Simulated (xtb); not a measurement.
**C2H10GeNP (SMILES CN[CH2][GeH2][PH2]): GFN1-xTB**

Wanted: a geometry optimisation of C2H10GeNP. 

The results are computed with xtb 6.7.1.

3 further runs of the same task are left out: 3 set aside as unsound or not needed.

### 1 Starting point

C2H10GeNP: 15 atoms, total charge 0, spin state singlet. As SMILES, `CN[CH2][GeH2][PH2]`. All atoms were displaced at random from a relaxed shape. The run starts from this shape.

Bond lengths: C1–N2 1.497 Å, N2–C3 1.529 Å, C3–Ge4 2.077 Å, Ge4–P5 2.332 Å, C1–H6 1.143 Å, C1–H7 1.041 Å, C1–H8 1.123 Å, N2–H9 1.004 Å, C3–H10 1.078 Å, C3–H11 1.065 Å, Ge4–H12 1.498 Å, Ge4–H13 1.410 Å, P5–H14 1.407 Å, P5–H15 1.423 Å. Some angles: C1–N2–C3 114.0°, N2–C3–Ge4 106.5°, C3–Ge4–P5 110.9°, C1–N2–H9 101.1°, C3–N2–H9 113.2°, N2–C1–H6 101.0°, N2–C1–H7 111.5°, N2–C1–H8 107.0°, N2–C3–H10 102.1°, N2–C3–H11 114.1°.

### 2 A structure relaxation at GFN1-xTB

File mol.xyz:

```xyz
15

C     -1.467430     1.027140     0.563190
N      0.003770     1.217680     0.361790
C      0.863760     0.108860     0.968720
Ge     0.647020    -1.548900    -0.263860
P      0.077030    -0.904160    -2.431420
H     -1.642650     0.053860    -0.010130
H     -2.012080     1.827640     0.180510
H     -1.634560     0.907270     1.666800
H      0.145040     2.111650     0.796470
H      1.860540     0.497710     0.835970
H      0.547160    -0.206020     1.935550
H      1.861650    -2.396250    -0.038710
H     -0.478060    -2.268600     0.188120
H      0.026240     0.464060    -2.109470
H      1.432880    -0.665870    -2.790230
```

The run is started by

```sh
$ xtb -c 0 --uhf 0 -o vtight --gfn 1 -P 1 -- mol.xyz > mol.out 2> xtb.err
```

Output:

```text
* xtb version 6.7.1
[...]
          :  # basis functions                  52          :
[...]
          :  # electrons                        32          :
[...]
          :  Hamiltonian                  GFN1-xTB          :
[...]
          :  net charge                          0          :
          :  unpaired electrons                  0          :
[...]
   *** convergence criteria satisfied after 11 iterations ***
[...]
   *** GEOMETRY OPTIMIZATION CONVERGED AFTER 72 ITERATIONS ***
[...]
   *** convergence criteria satisfied after 3 iterations ***
[...]
         ::                     SUMMARY                     ::
         :::::::::::::::::::::::::::::::::::::::::::::::::::::
         :: total energy             -17.125943467986 Eh    ::
         :: gradient norm              0.000041855651 Eh/a0 ::
         :: HOMO-LUMO gap              5.367569583209 eV    ::
         ::.................................................::
         :: SCC energy               -17.283166349933 Eh    ::
         :: -> electrostatic           0.026574485833 Eh    ::
         :: repulsion energy           0.163603023976 Eh    ::
         :: dispersion energy         -0.006380142030 Eh    ::
         :: halogen bond corr.         0.000000000000 Eh    ::
         :: add. restraining           0.000000000000 Eh    ::
         :: total charge               0.000000000000 e     ::
         :::::::::::::::::::::::::::::::::::::::::::::::::::::
[...]
        16        2.0000           -0.3987090             -10.8494 (HOMO)
        17                         -0.2014544              -5.4819 (LUMO)
[...]
     #   Z sym  total        # sym  WBO       # sym  WBO       # sym  WBO
 ---------------------------------------------------------------------------
     1   6 C    3.979 --     2 N    1.000     7 H    0.989     8 H    0.983
                             6 H    0.976
     2   7 N    3.131 --     1 C    1.000     3 C    0.986     9 H    0.959
                             5 P    0.130
     3   6 C    3.947 --     2 N    0.986    11 H    0.956    10 H    0.954
                             4 Ge   0.951
     4  32 Ge   4.241 --     5 P    1.224     3 C    0.951    13 H    0.923
                            12 H    0.916
     5  15 P    3.300 --     4 Ge   1.224    15 H    0.933    14 H    0.917
                             2 N    0.130
     6   1 H    1.009 --     1 C    0.976
     7   1 H    1.010 --     1 C    0.989
     8   1 H    1.006 --     1 C    0.983
[...]
          | TOTAL ENERGY              -17.125943467986 Eh   |
          | GRADIENT NORM               0.000041855651 Eh/α |
          | HOMO-LUMO GAP               5.367569583209 eV   |
           -------------------------------------------------
[...]
```

Standard error:

```text
normal termination of xtb
```

Wall time 3.1 s (1 thread of AMD EPYC (Zen 3), shared host).

The path in brief:

| step | energy from the first frame kept (eV) |
| --- | --- |
| 0 | 0.0000 |
| 3 | -0.6335 |
| 6 | -0.6410 |
| 9 | -0.6436 |
| 12 | -0.6446 |
| 15 | -0.6449 |
| 18 | -0.6451 |
| 21 | -0.6456 |
| 24 | -0.6468 |
| 27 | -0.6499 |
| 30 | -0.6525 |
| 33 | -0.6648 |
| 36 | -0.6756 |
| 39 | -0.6888 |
| 42 | -0.7003 |
| 45 | -0.7098 |
| 48 | -0.7176 |
| 51 | -0.7238 |
| 54 | -0.7268 |
| 57 | -0.7292 |
| 60 | -0.7308 |
| 63 | -0.7313 |
| 66 | -0.7314 |
| 69 | -0.7314 |
| 71 | -0.7314 |

After the run. Bond lengths: C1–N2 1.458 Å, N2–C3 1.472 Å, C3–Ge4 1.977 Å, Ge4–P5 2.263 Å, C1–H6 1.094 Å, C1–H7 1.090 Å, C1–H8 1.096 Å, N2–H9 1.016 Å, C3–H10 1.098 Å, C3–H11 1.098 Å, Ge4–H12 1.494 Å, Ge4–H13 1.492 Å, P5–H14 1.397 Å, P5–H15 1.404 Å. Some angles: C1–N2–C3 111.4°, N2–C3–Ge4 104.1°, C3–Ge4–P5 96.1°, C1–N2–H9 106.9°, C3–N2–H9 108.1°, N2–C1–H6 109.4°, N2–C1–H7 108.7°, N2–C1–H8 111.4°, N2–C3–H10 107.2°, N2–C3–H11 111.1°.

### 3 Outcome

Level: GFN1-xTB.

| quantity | value |
| --- | --- |
| total energy at the end | -17.12594 Eh |
| dipole moment | 2.80 D |
| HOMO energy | -10.85 eV |
| LUMO energy | -5.48 eV |
| HOMO–LUMO gap | 5.37 eV |
| dispersion energy | -16.75 kJ/mol |

In words: At the final geometry: Bond lengths: C1–N2 1.458 Å, N2–C3 1.472 Å, C3–Ge4 1.977 Å, Ge4–P5 2.263 Å, C1–H6 1.094 Å, C1–H7 1.090 Å, C1–H8 1.096 Å, N2–H9 1.016 Å, C3–H10 1.098 Å, C3–H11 1.098 Å, Ge4–H12 1.494 Å, Ge4–H13 1.492 Å, P5–H14 1.397 Å, P5–H15 1.404 Å. Some angles: C1–N2–C3 111.4°, N2–C3–Ge4 104.1°, C3–Ge4–P5 96.1°, C1–N2–H9 106.9°, C3–N2–H9 108.1°, N2–C1–H6 109.4°, N2–C1–H7 108.7°, N2–C1–H8 111.4°, N2–C3–H10 107.2°, N2–C3–H11 111.1°. The optimisation took 72 steps and changed the energy by -0.731 eV. Mulliken charges run from -0.38 on N2 to +0.19 on H9.
